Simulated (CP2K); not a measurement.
# Ge2H6 (digermane) at BLYP-D3(BJ)/DZVP-MOLOPT-SR-GTH (core potential)

What is the vertical singlet–triplet gap of Ge2H6 (digermane) at BLYP-D3(BJ)/DZVP-MOLOPT-SR-GTH (core potential)? 

The calculation is run with CP2K 2026.2.

1 further run of the same task is left out (set aside as unsound or not needed).

## (1) Starting point

Ge2H6: 8 atoms, total charge 0, spin state singlet. SMILES: `[GeH3][GeH3]`. Geometry: relaxed at PBE0-D4/def2-TZVP.

Bond lengths: Ge1–Ge2 2.420 Å, Ge1–H3 1.537 Å, Ge1–H4 1.537 Å, Ge1–H5 1.537 Å, Ge2–H6 1.537 Å, Ge2–H7 1.537 Å, Ge2–H8 1.537 Å. Some angles: Ge1–Ge2–H6 110.3°, Ge1–Ge2–H7 110.3°, Ge1–Ge2–H8 110.3°, Ge2–Ge1–H3 110.3°, Ge2–Ge1–H4 110.3°, Ge2–Ge1–H5 110.3°, H6–Ge2–H7 108.6°, H6–Ge2–H8 108.6°, H7–Ge2–H8 108.6°, H3–Ge1–H4 108.6°.

## (2) The energy at BLYP-D3(BJ)/DZVP-MOLOPT-SR-GTH (core potential)

molecule.xyz

```xyz
8

Ge    -0.569150     0.281910    -1.029950
Ge     0.569150    -0.281910     1.029950
H     -0.360530    -0.825230    -2.075830
H     -2.077470     0.442320    -0.780090
H     -0.023210     1.601970    -1.597890
H      0.367430     0.829100     2.073090
H      2.076310    -0.450460     0.778490
H      0.017470    -1.597700     1.602230
```

calc.inp

```
&GLOBAL
  PROJECT_NAME calc
  RUN_TYPE ENERGY
  PRINT_LEVEL MEDIUM
&END GLOBAL

&FORCE_EVAL
  METHOD QS
  &DFT
    BASIS_SET_FILE_NAME BASIS_MOLOPT
    POTENTIAL_FILE_NAME GTH_POTENTIALS
    CHARGE 0
    MULTIPLICITY 1
    # Quickstep
    &QS
      METHOD GPW
      EPS_DEFAULT 1.0E-10
    &END QS
    # real-space grids
    &MGRID
      CUTOFF 400
      REL_CUTOFF 50
      NGRIDS 4
    &END MGRID
    &POISSON
      PERIODIC NONE
      POISSON_SOLVER MULTIPOLE
    &END POISSON
    # self-consistent field
    &SCF
      SCF_GUESS ATOMIC
      EPS_SCF 1.0E-06
      MAX_SCF 150
      ADDED_MOS 3
      &DIAGONALIZATION
        ALGORITHM STANDARD
      &END DIAGONALIZATION
      &MIXING
        METHOD BROYDEN_MIXING
        ALPHA 0.3
        NBUFFER 8
      &END MIXING
    &END SCF
    &XC
      &XC_FUNCTIONAL BLYP
      &END XC_FUNCTIONAL
      &VDW_POTENTIAL
        POTENTIAL_TYPE PAIR_POTENTIAL
        &PAIR_POTENTIAL
          TYPE DFTD3(BJ)
          PARAMETER_FILE_NAME dftd3.dat
          REFERENCE_FUNCTIONAL BLYP
          R_CUTOFF 15
        &END PAIR_POTENTIAL
      &END VDW_POTENTIAL
    &END XC
    &PRINT
      &MOMENTS
        PERIODIC F
        REFERENCE COM
        MAX_MOMENT 1
      &END MOMENTS
      &MO ON
        ENERGIES T
        OCCUPATION_NUMBERS T
        NDIGITS 6
        &EACH
          QS_SCF 0
        &END EACH
        ADD_LAST NUMERIC
      &END MO
      &HIRSHFELD OFF
      &END HIRSHFELD
    &END PRINT
  &END DFT
  # atoms, cell and kinds
  &SUBSYS
    # vacuum box
    &CELL
      ABC [angstrom] 11.2 10.2 11.1
      PERIODIC NONE
    &END CELL
    &TOPOLOGY
      COORD_FILE_NAME molecule.xyz
      COORD_FILE_FORMAT XYZ
      &CENTER_COORDINATES
      &END CENTER_COORDINATES
    &END TOPOLOGY
    &KIND Ge
      BASIS_SET DZVP-MOLOPT-SR-GTH-q4
      POTENTIAL GTH-BLYP-q4
    &END KIND
    &KIND H
      BASIS_SET DZVP-MOLOPT-SR-GTH-q1
      POTENTIAL GTH-BLYP-q1
    &END KIND
  &END SUBSYS
&END FORCE_EVAL
```

Run with:

```console
OMP_NUM_THREADS=1 cp2k.psmp -i calc.inp -o calc.out
```

Standard output:

```text
CP2K| version string:                                       CP2K version 2026.2
[...]
 GLOBAL| Method name                                                        CP2K
[...]
 GLOBAL| Run type                                                         ENERGY
[...]
 DFT| Spin restricted Kohn-Sham (RKS) calculation                            RKS
 DFT| Multiplicity                                                             1
[...]
 DFT| Charge                                                                   0
[...]
 FUNCTIONAL| BECKE88:
 FUNCTIONAL| LYP:
[...]
 QS| Method:                                                                 GPW
[...]
 QS| Density cutoff [a.u.]:                                                200.0
[...]
 QS| Relative density cutoff [a.u.]:                                        25.0
[...]
                             - Atoms:                                          8
[...]
                             - Spherical basis functions:                     56
[...]
 Number of electrons:                                                         14
[...]
     1 NoMix/Diag. 0.30E+00    1.4     0.93812507       -10.4509717477 -1.05E+01
[...]
    15 Broy./Diag. 0.30E+00    1.8     0.00000051       -11.2858012511 -1.99E-06
  *** SCF run converged in    15 steps ***
[...]
  Overlap energy of the core charge distribution:               0.00000375929959
  Self energy of the core charge distribution:                -25.17957215463135
  Core Hamiltonian energy:                                      6.98177853127734
  Hartree energy:                                              11.29150046049309
  Exchange-correlation energy:                                 -4.36853302835752
  Dispersion energy:                                           -0.01097881915422
  Total energy:                                               -11.28580125107307
[...]
                     Mulliken Population Analysis
 #  Atom  Element  Kind  Atomic population                           Net charge
       1     Ge       1          4.162505                             -0.162505
       2     Ge       1          4.162509                             -0.162509
       3     H        2          0.945882                              0.054118
       4     H        2          0.945797                              0.054203
       5     H        2          0.945813                              0.054187
       6     H        2          0.945880                              0.054120
       7     H        2          0.945799                              0.054201
       8     H        2          0.945815                              0.054185
 # Total charge                             14.000000                 -0.000000
[...]
  Dipole moment [Debye]
    X= -0.1146480E-04 Y=  0.5348515E-04 Z= -0.1344287E-04  Total=      0.0000563
 ENERGY| Total FORCE_EVAL ( QS ) energy [hartree]            -11.285801251073071
[...]
```

Wall time 31 s (1 thread of Arm Neoverse V2, shared host); peak memory 1.7 GiB.

## (3) The triplet

qs.inp

```
&GLOBAL
 PROJECT_NAME qs
 RUN_TYPE ENERGY
 PRINT_LEVEL MEDIUM
&END GLOBAL
&FORCE_EVAL
 METHOD Quickstep
 &DFT
  BASIS_SET_FILE_NAME BASIS_MOLOPT
  POTENTIAL_FILE_NAME GTH_POTENTIALS
  CHARGE 0
  MULTIPLICITY 3
  UKS T
  &QS
   METHOD GPW
   EPS_DEFAULT 1.0E-10
  &END QS
  &MGRID
   CUTOFF 400
   REL_CUTOFF 50
   NGRIDS 4
  &END MGRID
  &POISSON
   PERIODIC NONE
   POISSON_SOLVER MULTIPOLE
  &END POISSON
  &SCF
   SCF_GUESS ATOMIC
   EPS_SCF 1.0E-05
   MAX_SCF 40
   &OT ON
    MINIMIZER DIIS
    PRECONDITIONER FULL_ALL
   &END OT
   &OUTER_SCF
    EPS_SCF 1.0E-05
    MAX_SCF 2
   &END OUTER_SCF
  &END SCF
  &XC
   &XC_FUNCTIONAL BLYP
   &END XC_FUNCTIONAL
   &VDW_POTENTIAL
    POTENTIAL_TYPE PAIR_POTENTIAL
    &PAIR_POTENTIAL
     TYPE DFTD3(BJ)
     PARAMETER_FILE_NAME dftd3.dat
     REFERENCE_FUNCTIONAL BLYP
     R_CUTOFF 15
    &END PAIR_POTENTIAL
   &END VDW_POTENTIAL
  &END XC
  &PRINT
   &MOMENTS
    PERIODIC F
    REFERENCE COM
    MAX_MOMENT 1
   &END MOMENTS
   &MO_CUBES
    NLUMO 2
    NHOMO -1
    WRITE_CUBE F
   &END MO_CUBES
   &HIRSHFELD OFF
   &END HIRSHFELD
  &END PRINT
 &END DFT
 &SUBSYS
  &CELL
   ABC [angstrom] 11.2 10.2 11.1
   PERIODIC NONE
  &END CELL
  &COORD
   Ge     5.031430     5.379775     4.521420
   Ge     6.169730     4.815955     6.581320
   H      5.240050     4.272635     3.475540
   H      3.523110     5.540185     4.771280
   H      5.577370     6.699835     3.953480
   H      5.968010     5.926965     7.624460
   H      7.676890     4.647405     6.329860
   H      5.618050     3.500165     7.153600
  &END COORD
  &KIND Ge
   BASIS_SET DZVP-MOLOPT-SR-GTH-q4
   POTENTIAL GTH-BLYP-q4
  &END KIND
  &KIND H
   BASIS_SET DZVP-MOLOPT-SR-GTH-q1
   POTENTIAL GTH-BLYP-q1
  &END KIND
 &END SUBSYS
&END FORCE_EVAL
```

Run with:

```console
OMP_NUM_THREADS=1 cp2k.psmp qs.inp > qs.out
```

Standard output, cut to the lines that bear on the results:

```text
CP2K| version string:                                       CP2K version 2026.2
[...]
 GLOBAL| Method name                                                        CP2K
[...]
 GLOBAL| Run type                                                         ENERGY
[...]
 DFT| Spin unrestricted (spin-polarized) Kohn-Sham calculation               UKS
 DFT| Multiplicity                                                             3
[...]
 DFT| Charge                                                                   0
[...]
 FUNCTIONAL| BECKE88:
 FUNCTIONAL| LYP:
[...]
 QS| Method:                                                                 GPW
[...]
 QS| Density cutoff [a.u.]:                                                200.0
[...]
 QS| Relative density cutoff [a.u.]:                                        25.0
[...]
                             - Atoms:                                          8
[...]
                             - Spherical basis functions:                     56
[...]
 Number of electrons:                                                          8
[...]
     1 OT DIIS     0.15E+00    2.7     0.09966327        -9.9964016530 -1.00E+01
[...]
    40 OT DIIS     0.15E+00    3.2     0.00000774       -11.0526910713 -4.74E-08
  *** SCF run converged in    40 steps ***
[...]
  Overlap energy of the core charge distribution:               0.00000375929959
  Self energy of the core charge distribution:                -25.17957215463135
  Core Hamiltonian energy:                                      7.19878801024204
  Hartree energy:                                              11.29270361200720
  Exchange-correlation energy:                                 -4.35363547909809
  Dispersion energy:                                           -0.01097881915422
  Total energy:                                               -11.05269107133483
[...]
                     Mulliken Population Analysis
 #  Atom  Element  Kind  Atomic population (alpha,beta) Net charge  Spin moment
       1     Ge       1         2.505613     1.679055    -0.184668     0.826558
       2     Ge       1         2.505737     1.679006    -0.184743     0.826730
       3     H        2         0.498094     0.440239     0.061667     0.057855
[...]
  Dipole moment [Debye]
    X=  0.1316603E-03 Y=  0.1315329E-03 Z= -0.4973890E-03  Total=      0.0005311
[...]
 HOMO - LUMO gap [eV] :    1.491440
 ENERGY| Total FORCE_EVAL ( QS ) energy [hartree]            -11.052691071334827
[...]
```

Run time: 2.2 min. Hardware: 1 thread of Arm Neoverse V2, shared host; peak memory 1.2 GiB.

## (4) Summary of results

Level: BLYP-D3(BJ)/DZVP-MOLOPT-SR-GTH (core potential).

```
                                        quantity          value
                           singlet: total energy   -11.28580 Eh
                          singlet: dipole moment         0.00 D
                            singlet: HOMO energy       -6.56 eV
                            singlet: LUMO energy        0.37 eV
                          singlet: HOMO–LUMO gap        6.93 eV
                      singlet: dispersion energy  -28.82 kJ/mol
                           triplet: total energy   -11.05269 Eh
                          triplet: dipole moment         0.00 D
     triplet: HOMO energy (highest over α and β)       -0.59 eV
                      triplet: dispersion energy  -28.82 kJ/mol
                                   triplet: ⟨S²⟩          2.003
vertical energy of the triplet above the singlet       6.343 eV
```

In words: At this shape the triplet lies 6.34 eV (146 kcal/mol) above the singlet.
